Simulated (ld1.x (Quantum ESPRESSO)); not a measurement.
# Pseudopotential generation for S: PAW, PBE

Aim: build the potential from the settings below, then test how well it stands in for the atom: other configurations, scattering, ghost states and the plane-wave cutoff that it needs.

Program: ld1.x (Quantum ESPRESSO) 7.5. Reference atom: PBE, scalar-relativistic, spherical and spin-unpolarised. All values are calculated.

**1. The atom and the settings**

Typed settings, in words:

```json
{
 "element": "sulfur (S, Z = 16)",
 "type": "PAW",
 "frozen core": "[He]",
 "valence charge": "14",
 "reference configuration": "2s2 2p6 3s2 3p4",
 "partial waves": "2s (bound): rcut 0.30, rcutus 0.35 bohr; 3s (bound): rcut 0.30, rcutus 0.35 bohr; 2p (bound): rcut 0.70, rcutus 0.85 bohr; 3p (bound): rcut 0.70, rcutus 0.85 bohr; 3d channel at -0.05 Ry: rc 0.90 bohr",
 "local potential": "the d channel",
 "core correction": "not asked for",
 "augmentation charge": "BESSEL, radius 0.35 bohr"
}
```

An earlier all-electron run gives the scale for the radii.

All-electron outer shells of the reference configuration (PBE, scalar-relativistic, ld1.x):

```csv
shell,level (eV),outermost node (bohr),outermost maximum (bohr)
1s,-2405.94,–,0.06
2s,-211.71,0.13,0.39
2p,-156.51,–,0.33
3s,-17.26,0.60,1.40
3p,-7.01,0.58,1.61
```

**2. Generation**

Contents of S.in:

```
 &input
   title='S', zed=16., rel=1, dft='PBE', iswitch=3,
   config='[Ne] 3s2 3p4 3d-2',
   nld=3, rlderiv=1.00, eminld=-18.0, emaxld=5.0, deld=0.04
 /
 &inputp
   pseudotype=3, lpaw=.true., tm=.true., lloc=2,
   nlcc=.false.,
   which_augfun='BESSEL', rmatch_augfun=0.35,
   file_pseudopw='S.UPF', file_wfcaegen='ae.wfc', file_wfcncgen='nc.wfc', file_beta='beta', file_chi='chi', file_wfcusgen='us.wfc'
 /
5
2S  1  0   2.00   0.00  0.30  0.35  0.0
3S  2  0   2.00   0.00  0.30  0.35  0.0
2P  2  1   6.00   0.00  0.70  0.85  0.0
3P  3  1   4.00   0.00  0.70  0.85  0.0
3D  3  2  -2.00  -0.05  0.90  0.90  0.0
 &test
   configts(1)='2s2 2p6 3s2 3p4'
 /
```

On the command line:

```sh
$ ld1.x < S.in > S.out
```

What the program wrote to S.out (without the banner and most projector matrices):

```text
     Program LD1 v.7.5
     --------------------------- All-electron run ----------------------------

     S
     scalar relativistic calculation

     atomic number is 16.00
     dft =PBE   lsd =0 sic =0 latt =0  beta=0.20 tr2=1.0E-14
     Exchange-correlation= PBE
                           (   1   4   3   4   0   0   0)
     mesh =1151 r(mesh) =  99.72449 a.u. xmin = -7.00 dx = 0.01250
     1 Ry =  13.60569312 eV, c = 137.03599908

     n l     nl                  e(Ry)          e(Ha)          e(eV)
     1 0     1S 1( 2.00)      -176.8331       -88.4165     -2405.9365
     2 0     2S 1( 2.00)       -15.5603        -7.7802      -211.7088
     2 1     2P 1( 6.00)       -11.5030        -5.7515      -156.5061
     3 0     3S 1( 2.00)        -1.2683        -0.6342       -17.2564
     3 1     3P 1( 4.00)        -0.5151        -0.2576        -7.0088

     final scf error:  6.2E-15 reached in  25 iterations

     Etot =    -798.093270 Ry,    -399.046635 Ha,  -10858.612115 eV

     Ekin =     801.127734 Ry,     400.563867 Ha,   10899.898095 eV
     Encl =   -1902.852675 Ry,    -951.426337 Ha,  -25889.629551 eV
     Eh   =     354.564312 Ry,     177.282156 Ha,    4824.093217 eV
     Exc  =     -50.932640 Ry,     -25.466320 Ha,    -692.973876 eV

     normalization and overlap integrals

     s(1S/1S) =  1.000000  <r> =   0.0969  <r2> =    0.0126  r(max) =   0.0633
     s(2S/2S) =  1.000000  <r> =   0.4790  <r2> =    0.2731  r(max) =   0.3877
     s(2P/2P) =  1.000000  <r> =   0.4425  <r2> =    0.2449  r(max) =   0.3254
     s(3S/3S) =  1.000000  <r> =   1.6944  <r2> =    3.3424  r(max) =   1.4048
     s(3P/3P) =  1.000000  <r> =   2.0716  <r2> =    5.1763  r(max) =   1.6119

     ------------------------ End of All-electron run ------------------------

     --------------------- Generating PAW atomic setup --------------------

      Generating local pot.: lloc=2, matching radius rcloc =   0.9000

      Computing core charge for PAW:

       r > 0.13 : true rho core
       r < 0.13 : rho core = a sin(br)/r    a= 104.44  b=  18.75

      Integrated core pseudo-charge :   1.21
      Wfc-us  2S rcutus= 0.351  Estimated cut-off energy=   351.45 Ry
      Wfc-us  3S rcutus= 0.351  Estimated cut-off energy=   374.11 Ry
      Wfc-us  2P rcutus= 0.841  Estimated cut-off energy=   118.24 Ry
      Wfc-us  3P rcutus= 0.841  Estimated cut-off energy=   229.61 Ry

     Required augmentation: BESSEL   radius:    0.350000
     Suggested rho cutoff for augmentation: 442.82 Ry

     Estimated PAW energy = -323.712636 Ryd

     The PAW screened D coefficients
     3.71341     1.11542     0.00000     0.00000
     1.11542     0.34325     0.00000     0.00000
     0.00000     0.00000    -9.03970    -0.80646
     0.00000     0.00000    -0.80646    -2.65012

     The PAW descreened D coefficients (US)
     4.01583     1.14312     0.00000     0.00000
     1.14312     0.33268     0.00000     0.00000
     0.00000     0.00000    17.05143    -3.25340
     0.00000     0.00000    -3.25340    -8.04266

     ------------------- End of pseudopotential generation -------------------

     [... the all-electron block is printed once more ...]


     Computing logarithmic derivative in   0.99619
     Computing logarithmic derivative in   0.99619
     Computing the partial wave expansion
     R is outside the sphere for l=    0 j= 0.00
     R is outside the sphere for l=    0 j= 0.00
     R is outside the sphere for l=    1 j= 0.00
     R is outside the sphere for l=    1 j= 0.00
       no projector for channel:   2

     ---------------------- Testing the pseudopotential ----------------------

     S
     scalar relativistic calculation

     atomic number is 16.00   valence charge is 14.00
     dft = SLA  PW   PBX  PBC   lsd =0 sic =0 latt =0  beta=0.20 tr2=1.0E-14
     mesh =1151 r(mesh) =  99.72449 xmin = -7.00 dx = 0.01250

     n l     nl             e AE (Ry)        e PS (Ry)    De AE-PS (Ry)
     1 0     2S   1( 2.00)      -15.56031      -15.55956       -0.00075
     2 1     2P   1( 6.00)      -11.50299      -11.50212       -0.00086
     2 0     3S   1( 2.00)       -1.26832       -1.26827       -0.00005
     3 1     3P   1( 4.00)       -0.51514       -0.51509       -0.00005

     eps = 9.9E-15  iter = 13

     Etot =    -798.093270 Ry,    -399.046635 Ha,  -10858.612115 eV
     Etotps =  -323.712093 Ry,    -161.856046 Ha,   -4404.327394 eV

     Ekin =     312.120612 Ry,     156.060306 Ha,    4246.617268 eV
     Encl =    -792.834049 Ry,    -396.417025 Ha,  -10787.056773 eV
     Ehrt =     207.935366 Ry,     103.967683 Ha,    2829.104784 eV
     Ecxc =     -50.934022 Ry,     -25.467011 Ha,    -692.992673 eV

     ---------------------- End of pseudopotential test ----------------------
```

Wall time 1.6 s (1 thread of Neoverse-V1, shared host). This counts the later configuration tests of the new file too.

All-electron and pseudo partial waves u(r) = r·R(r), from the program's wave files:

```tsv
r (bohr)	2s AE	2s PS
0.045	-0.7027	0.1949
0.090	-0.4721	0.4004
0.135	0.0348	0.6211
0.180	0.5442	0.8514
0.225	0.9547	1.0761
0.270	1.2424	1.2727
0.315	1.4157	1.4181
0.360	1.4953	1.4953
0.405	1.5036	1.5036
0.450	1.4614	1.4614
0.495	1.3852	1.3852
0.540	1.2882	1.2882
0.585	1.1804	1.1804
0.630	1.0688	1.0688
0.675	0.9584	0.9584
0.720	0.8525	0.8525
0.765	0.7533	0.7533
0.810	0.6618	0.6618
0.855	0.5786	0.5786
0.900	0.5038	0.5038
0.945	0.4371	0.4371
0.990	0.3782	0.3782
1.035	0.3264	0.3264
1.080	0.2811	0.2811
1.125	0.2416	0.2416
1.170	0.2072	0.2072
```

**3. Configuration tests**

Contents of S.test.in:

```
 &input
   title='S', zed=16., rel=1, dft='PBE', iswitch=2,
   config='[Ne] 3s2 3p4 3d-2'
 /
 &test
   file_pseudo='S.UPF', nconf=8,
   configts(1)='2s2 2p6 3s2 3p4',
   configts(2)='2s2 2p6 3s2 3p3',
   configts(3)='2s2 2p6 3s2 3p2',
   configts(4)='2s2 2p6 3s2 3p1',
   configts(5)='2s2 2p6 3s1 3p4',
   configts(6)='2s2 2p6 3s1 3p5',
   configts(7)='2s2 2p6 3s2 3p0',
   configts(8)='2s2 2p5 3s2 3p4'
 /
```

On the command line:

```sh
$ ld1.x < S.test.in > S.test.out
```

S.test.out, the pseudopotential blocks:

```text
     ---------------------- Testing the pseudopotential ----------------------

     S
     scalar relativistic calculation

     atomic number is 16.00   valence charge is 14.00
     dft =SLA  PW   PBX  PBC   lsd =0 sic =0 latt =0  beta=0.20 tr2=1.0E-14
     mesh =1151 r(mesh) =  99.72449 xmin = -7.00 dx = 0.01250

     n l     nl             e AE (Ry)        e PS (Ry)    De AE-PS (Ry)
     1 0     2S   1( 2.00)      -15.56031      -15.55956       -0.00075
     2 1     2P   1( 6.00)      -11.50299      -11.50212       -0.00086
     2 0     3S   1( 2.00)       -1.26832       -1.26827       -0.00005
     3 1     3P   1( 4.00)       -0.51514       -0.51509       -0.00005

     eps = 9.9E-15  iter = 13

     Etot =    -798.093271 Ry,    -399.046635 Ha,  -10858.612127 eV
     Etotps =  -323.712093 Ry,    -161.856046 Ha,   -4404.327394 eV

     Ekin =     312.120612 Ry,     156.060306 Ha,    4246.617268 eV
     Encl =    -792.834049 Ry,    -396.417025 Ha,  -10787.056773 eV
     Ehrt =     207.935366 Ry,     103.967683 Ha,    2829.104784 eV
     Ecxc =     -50.934022 Ry,     -25.467011 Ha,    -692.992673 eV

     ---------------------- End of pseudopotential test ----------------------

     ---------------------- Testing the pseudopotential ----------------------

     S
     scalar relativistic calculation

     atomic number is 16.00   valence charge is 14.00
     dft =SLA  PW   PBX  PBC   lsd =0 sic =0 latt =0  beta=0.20 tr2=1.0E-14
     mesh =1151 r(mesh) =  99.72449 xmin = -7.00 dx = 0.01250

     n l     nl             e AE (Ry)        e PS (Ry)    De AE-PS (Ry)
     1 0     2S   1( 2.00)      -16.42324      -16.42363        0.00039
     2 1     2P   1( 6.00)      -12.36778      -12.36911        0.00133
     2 0     3S   1( 2.00)       -2.03078       -2.03092        0.00014
     3 1     3P   1( 3.00)       -1.23448       -1.23426       -0.00021

     eps = 1.9E-15  iter =  9

     Etot =    -797.228269 Ry,    -398.614134 Ha,  -10846.843171 eV
     Etotps =  -322.847138 Ry,    -161.423569 Ha,   -4392.559082 eV
     dEtot_ae =       0.865002 Ry
     dEtot_ps =       0.864955 Ry,   Delta E=       0.000047 Ry

     Ekin =     311.375286 Ry,     155.687643 Ha,    4236.476587 eV
     Encl =    -780.705200 Ry,    -390.352600 Ha,  -10622.035377 eV
     Ehrt =     196.777359 Ry,      98.388680 Ha,    2677.292366 eV
     Ecxc =     -50.294583 Ry,     -25.147291 Ha,    -684.292659 eV

     ---------------------- End of pseudopotential test ----------------------

     ---------------------- Testing the pseudopotential ----------------------

     S
     scalar relativistic calculation

     atomic number is 16.00   valence charge is 14.00
     dft =SLA  PW   PBX  PBC   lsd =0 sic =0 latt =0  beta=0.20 tr2=1.0E-14
     mesh =1151 r(mesh) =  99.72449 xmin = -7.00 dx = 0.01250

     n l     nl             e AE (Ry)        e PS (Ry)    De AE-PS (Ry)
     1 0     2S   1( 2.00)      -17.45127      -17.45357        0.00230
     2 1     2P   1( 6.00)      -13.39944      -13.40453        0.00508  !
     2 0     3S   1( 2.00)       -2.89551       -2.89593        0.00042
     3 1     3P   1( 2.00)       -2.05644       -2.05567       -0.00077

     eps = 6.4E-15  iter = 13

     Etot =    -795.590456 Ry,    -397.795228 Ha,  -10824.559602 eV
     Etotps =  -321.209651 Ry,    -160.604826 Ha,   -4370.279943 eV
     dEtot_ae =       2.502814 Ry
     dEtot_ps =       2.502442 Ry,   Delta E=       0.000373 Ry

     Ekin =     309.926994 Ry,     154.963497 Ha,    4216.771573 eV
     Encl =    -766.093877 Ry,    -383.046938 Ha,  -10423.238193 eV
     Ehrt =     184.498978 Ry,      92.249489 Ha,    2510.236470 eV
     Ecxc =     -49.541746 Ry,     -24.770873 Ha,    -674.049793 eV

     ---------------------- End of pseudopotential test ----------------------

     ---------------------- Testing the pseudopotential ----------------------

     S
     scalar relativistic calculation

     atomic number is 16.00   valence charge is 14.00
     dft =SLA  PW   PBX  PBC   lsd =0 sic =0 latt =0  beta=0.20 tr2=1.0E-14
     mesh =1151 r(mesh) =  99.72449 xmin = -7.00 dx = 0.01250

     n l     nl             e AE (Ry)        e PS (Ry)    De AE-PS (Ry)
     1 0     2S   1( 2.00)      -18.62360      -18.62824        0.00464
     2 1     2P   1( 6.00)      -14.57744      -14.58742        0.00998  !
     2 0     3S   1( 2.00)       -3.83970       -3.84034        0.00064
     3 1     3P   1( 1.00)       -2.96012       -2.95790       -0.00223

     eps = 7.9E-15  iter = 15

     Etot =    -793.088429 Ry,    -396.544214 Ha,  -10790.517782 eV
     Etotps =  -318.708857 Ry,    -159.354428 Ha,   -4336.254904 eV
     dEtot_ae =       5.004842 Ry
     dEtot_ps =       5.003236 Ry,   Delta E=       0.001606 Ry

     Ekin =     307.717481 Ry,     153.858741 Ha,    4186.709616 eV
     Encl =    -749.274937 Ry,    -374.637469 Ha,  -10194.404862 eV
     Ehrt =     171.563133 Ry,      85.781566 Ha,    2334.235337 eV
     Ecxc =     -48.714534 Ry,     -24.357267 Ha,    -662.794995 eV

     ---------------------- End of pseudopotential test ----------------------

     ---------------------- Testing the pseudopotential ----------------------

     S
     scalar relativistic calculation

     atomic number is 16.00   valence charge is 14.00
     dft =SLA  PW   PBX  PBC   lsd =0 sic =0 latt =0  beta=0.20 tr2=1.0E-14
     mesh =1151 r(mesh) =  99.72449 xmin = -7.00 dx = 0.01250

     n l     nl             e AE (Ry)        e PS (Ry)    De AE-PS (Ry)
     1 0     2S   1( 2.00)      -16.52563      -16.52091       -0.00473
     2 1     2P   1( 6.00)      -12.46898      -12.46079       -0.00820  !
     2 0     3S   1( 1.00)       -2.07941       -2.07847       -0.00094
     3 1     3P   1( 4.00)       -1.27665       -1.27684        0.00018

     eps = 3.7E-15  iter = 10

     Etot =    -796.428698 Ry,    -398.214349 Ha,  -10835.964466 eV
     Etotps =  -322.047935 Ry,    -161.023967 Ha,   -4381.685370 eV
     dEtot_ae =       1.664572 Ry
     dEtot_ps =       1.664158 Ry,   Delta E=       0.000414 Ry

     Ekin =     310.248351 Ry,     155.124175 Ha,    4221.143852 eV
     Encl =    -777.893201 Ry,    -388.946600 Ha,  -10583.776174 eV
     Ehrt =     195.787375 Ry,      97.893687 Ha,    2663.822937 eV
     Ecxc =     -50.190459 Ry,     -25.095230 Ha,    -682.875985 eV

     ---------------------- End of pseudopotential test ----------------------

     ---------------------- Testing the pseudopotential ----------------------

     S
     scalar relativistic calculation

     atomic number is 16.00   valence charge is 14.00
     dft =SLA  PW   PBX  PBC   lsd =0 sic =0 latt =0  beta=0.20 tr2=1.0E-14
     mesh =1151 r(mesh) =  99.72449 xmin = -7.00 dx = 0.01250

     n l     nl             e AE (Ry)        e PS (Ry)    De AE-PS (Ry)
     1 0     2S   1( 2.00)      -15.66628      -15.66048       -0.00580  !
     2 1     2P   1( 6.00)      -11.60794      -11.59788       -0.01006  !
     2 0     3S   1( 1.00)       -1.31802       -1.31684       -0.00117
     3 1     3P   1( 5.00)       -0.55568       -0.55574        0.00006

     eps = 5.9E-15  iter = 18

     Etot =    -797.335435 Ry,    -398.667718 Ha,  -10848.301246 eV
     Etotps =  -322.954860 Ry,    -161.477430 Ha,   -4394.024723 eV
     dEtot_ae =       0.757836 Ry
     dEtot_ps =       0.757232 Ry,   Delta E=       0.000603 Ry

     Ekin =     311.077296 Ry,     155.538648 Ha,    4232.422230 eV
     Encl =    -790.078557 Ry,    -395.039278 Ha,  -10749.566386 eV
     Ehrt =     206.878227 Ry,     103.439113 Ha,    2814.721669 eV
     Ecxc =     -50.831827 Ry,     -25.415913 Ha,    -691.602236 eV

     ---------------------- End of pseudopotential test ----------------------

     ---------------------- Testing the pseudopotential ----------------------

     S
     scalar relativistic calculation

     atomic number is 16.00   valence charge is 14.00
     dft =SLA  PW   PBX  PBC   lsd =0 sic =0 latt =0  beta=0.20 tr2=1.0E-14
     mesh =1151 r(mesh) =  99.72449 xmin = -7.00 dx = 0.01250

     n l     nl             e AE (Ry)        e PS (Ry)    De AE-PS (Ry)
     1 0     2S   1( 2.00)      -19.92766      -19.93428        0.00662  !
     2 1     2P   1( 6.00)      -15.88949      -15.90427        0.01477  !
     2 0     3S   1( 2.00)       -4.84547       -4.84589        0.00042
     3 1     3P   1( 0.00)       -3.92855       -3.92302       -0.00553  !

     eps = 9.6E-15  iter = 15

     Etot =    -789.648916 Ry,    -394.824458 Ha,  -10743.720824 eV
     Etotps =  -315.272803 Ry,    -157.636402 Ha,   -4289.505011 eV
     dEtot_ae =       8.444355 Ry
     dEtot_ps =       8.439290 Ry,   Delta E=       0.005066 Ry

     Ekin =     304.730318 Ry,     152.365159 Ha,    4146.067187 eV
     Encl =    -730.448708 Ry,    -365.224354 Ha,   -9938.260959 eV
     Ehrt =     158.296338 Ry,      79.148169 Ha,    2153.731401 eV
     Ecxc =     -47.850751 Ry,     -23.925376 Ha,    -651.042639 eV

     ---------------------- End of pseudopotential test ----------------------

     ---------------------- Testing the pseudopotential ----------------------

     S
     scalar relativistic calculation

     atomic number is 16.00   valence charge is 14.00
     dft =SLA  PW   PBX  PBC   lsd =0 sic =0 latt =0  beta=0.20 tr2=1.0E-14
     mesh =1151 r(mesh) =  99.72449 xmin = -7.00 dx = 0.01250

     n l     nl             e AE (Ry)        e PS (Ry)    De AE-PS (Ry)
     1 0     2S   1( 2.00)      -18.00764      -17.95404       -0.05361  !
     2 1     2P   1( 5.00)      -14.08658      -13.99164       -0.09494  !
     2 0     3S   1( 2.00)       -2.26055       -2.24596       -0.01459  !
     3 1     3P   1( 4.00)       -1.41136       -1.41819        0.00683  !

     eps = 5.0E-15  iter = 25

     Etot =    -785.327716 Ry,    -392.663858 Ha,  -10684.927909 eV
     Etotps =  -310.984272 Ry,    -155.492136 Ha,   -4231.156567 eV
     dEtot_ae =      12.765555 Ry
     dEtot_ps =      12.727821 Ry,   Delta E=       0.037734 Ry

     Ekin =     297.036574 Ry,     148.518287 Ha,    4041.388479 eV
     Encl =    -742.766907 Ry,    -371.383453 Ha,  -10105.858598 eV
     Ehrt =     183.181550 Ry,      91.590775 Ha,    2492.311955 eV
     Ecxc =     -48.435489 Ry,     -24.217745 Ha,    -658.998402 eV

     ---------------------- End of pseudopotential test ----------------------
```

The tests as a table, with energies relative to 2s2 2p6 3s2 3p4.

```csv
valence configuration,charge,ΔE all-electron (eV),error AE − PS (meV)
2s2 2p6 3s2 3p3,+1,11.769,+0.6
2s2 2p6 3s2 3p2,+2,34.053,+5.1
2s2 2p6 3s2 3p1,+3,68.094,+22
2s2 2p6 3s1 3p4,+1,22.648,+5.6
2s2 2p6 3s1 3p5,0,10.311,+8.2
2s2 2p6 3s2 3p0,+4,114.891,+69
2s2 2p5 3s2 3p4,+1,173.684,+513
```

**4. Does it scatter like the atom?**

Taken from the files of the generation run. The phase is arctan(r·u′/u) with u = r·R, unwrapped, with energies in Ry. A pole is an energy at which the radial function vanishes at the test radius. The pseudo phase is shifted by a multiple of π to meet the all-electron one at the reference energy. Levels narrower than the energy grid can be missing from the poles. The last column is the largest difference on the grid between −1 and +1 Ry.

```tsv
channel	radius (bohr)	reference (Ry)	poles AE	poles PS	window around the reference with phases within 0.05 rad (Ry)	largest difference near zero (rad)
s	1.00	-1.27	-14.56	-14.56	the whole range	0.000
p	1.00	-0.52	-10.63	-10.63	the whole range	0.000
d	1.00	-0.05	none	none	the whole range	0.000
```

Phases (rad) along the scan:

```tsv
E (Ry)	s AE	s PS	p AE	p PS
-18.00	1.066	1.066	1.271	1.271
-17.04	0.755	0.755	1.251	1.251
-16.08	-0.722	-0.721	1.223	1.223
-15.12	-1.454	-1.454	1.181	1.181
-14.16	-1.621	-1.621	1.107	1.106
-13.20	-1.695	-1.694	0.923	0.923
-12.24	-1.739	-1.739	-0.015	-0.014
-11.28	-1.772	-1.772	-1.371	-1.370
-10.32	-1.799	-1.799	-1.622	-1.622
-9.36	-1.824	-1.824	-1.715	-1.715
-8.40	-1.848	-1.848	-1.769	-1.769
-7.44	-1.873	-1.872	-1.808	-1.808
-6.48	-1.899	-1.899	-1.842	-1.842
-5.52	-1.927	-1.927	-1.874	-1.874
-4.56	-1.960	-1.960	-1.906	-1.906
-3.60	-1.997	-1.997	-1.942	-1.942
-2.64	-2.042	-2.042	-1.981	-1.981
-1.68	-2.097	-2.097	-2.028	-2.028
-0.72	-2.166	-2.166	-2.085	-2.085
0.24	-2.255	-2.255	-2.157	-2.157
1.20	-2.373	-2.373	-2.251	-2.251
2.16	-2.533	-2.532	-2.377	-2.378
3.12	-2.749	-2.748	-2.553	-2.554
4.08	-3.026	-3.026	-2.795	-2.797
```

**5. Plane-wave convergence, by spherical Bessel functions**

This step uses the generator's waves and projectors in a separate script. Basis: spherical Bessel functions vanishing at 20 bohr, q² up to the cutoff; potential fixed at the reference.

All-electron valence levels (Ry): 2s -15.5603, 3s -1.2683, 2p -11.5030, 3p -0.5151. The lowest levels of each channel (Ry) by cutoff; the last column sums, over occupied levels, occupation times the distance from the level at 400 Ry. A positive value at high cutoff is not a bound level.

```tsv
cutoff (Ry)	s #1	s #2	p #1	p #2	d #1	f #1	Σ f·Δε (mRy)
8	-8.5188	-0.4025	-2.7236	-0.0033	0.0706	0.1174	70554.2
18	-12.5579	-0.8345	-7.1976	-0.1074	0.0704	0.1174	34351.1
35	-14.6629	-1.1300	-10.4323	-0.2448	0.0703	0.1174	9591.9
55	-15.1338	-1.2176	-11.2427	-0.3042	0.0703	0.1174	3375.3
90	-15.1644	-1.2246	-11.4837	-0.3530	0.0702	0.1174	1658.7
140	-15.3173	-1.2402	-11.5026	-0.4500	0.0702	0.1174	820.8
230	-15.5175	-1.2643	-11.5039	-0.5144	0.0702	0.1174	106.7
400	-15.5603	-1.2706	-11.5040	-0.5164	0.0702	0.1174	0.0
```

The sum stays within 10 mRy only somewhere over 300 Ry and within 1 mRy only somewhere over 300 Ry. The sum leaves out empty levels, which can need more. Ghost test: no level below the all-electron spectrum of its channel (s, p, d, f tested).

**6. What came out**

| quantity | value |
| --- | --- |
| cutoffs for 10 and 1 mRy, occupied levels | over 300 Ry and over 300 Ry |
| bound ghosts | none found |
| largest miss of a reference level | 12 meV (2p) |
| largest test error (AE − PS) | +513 meV, for 2s2 2p5 3s2 3p4 |
| largest phase difference near zero energy, channels read | 0.000 rad |
| lowest eigenvalue of the overlap (Bessel basis) | 0.148 (p) |

In words: The worst unpolarised test, 2s2 2p5 3s2 3p4, is off by 513 meV on 173.7 eV; by total energies transferability rates as fair for so large an energy. That test lies far up in energy; among those under 40 eV, nearer to bonding, the largest error is 8.2 meV. It counts as very hard, with over 300 Ry needed at the looser tolerance. The slowest occupied level is 2s: taken alone it needs over 300 Ry to come within 1 mRy, against 300 Ry for 3s. It is free of bound ghosts as far as tested. Near zero energy the phases of the channels with partial waves agree within 0.001 rad. These are tests on the free atom; a crystal test is still owed.
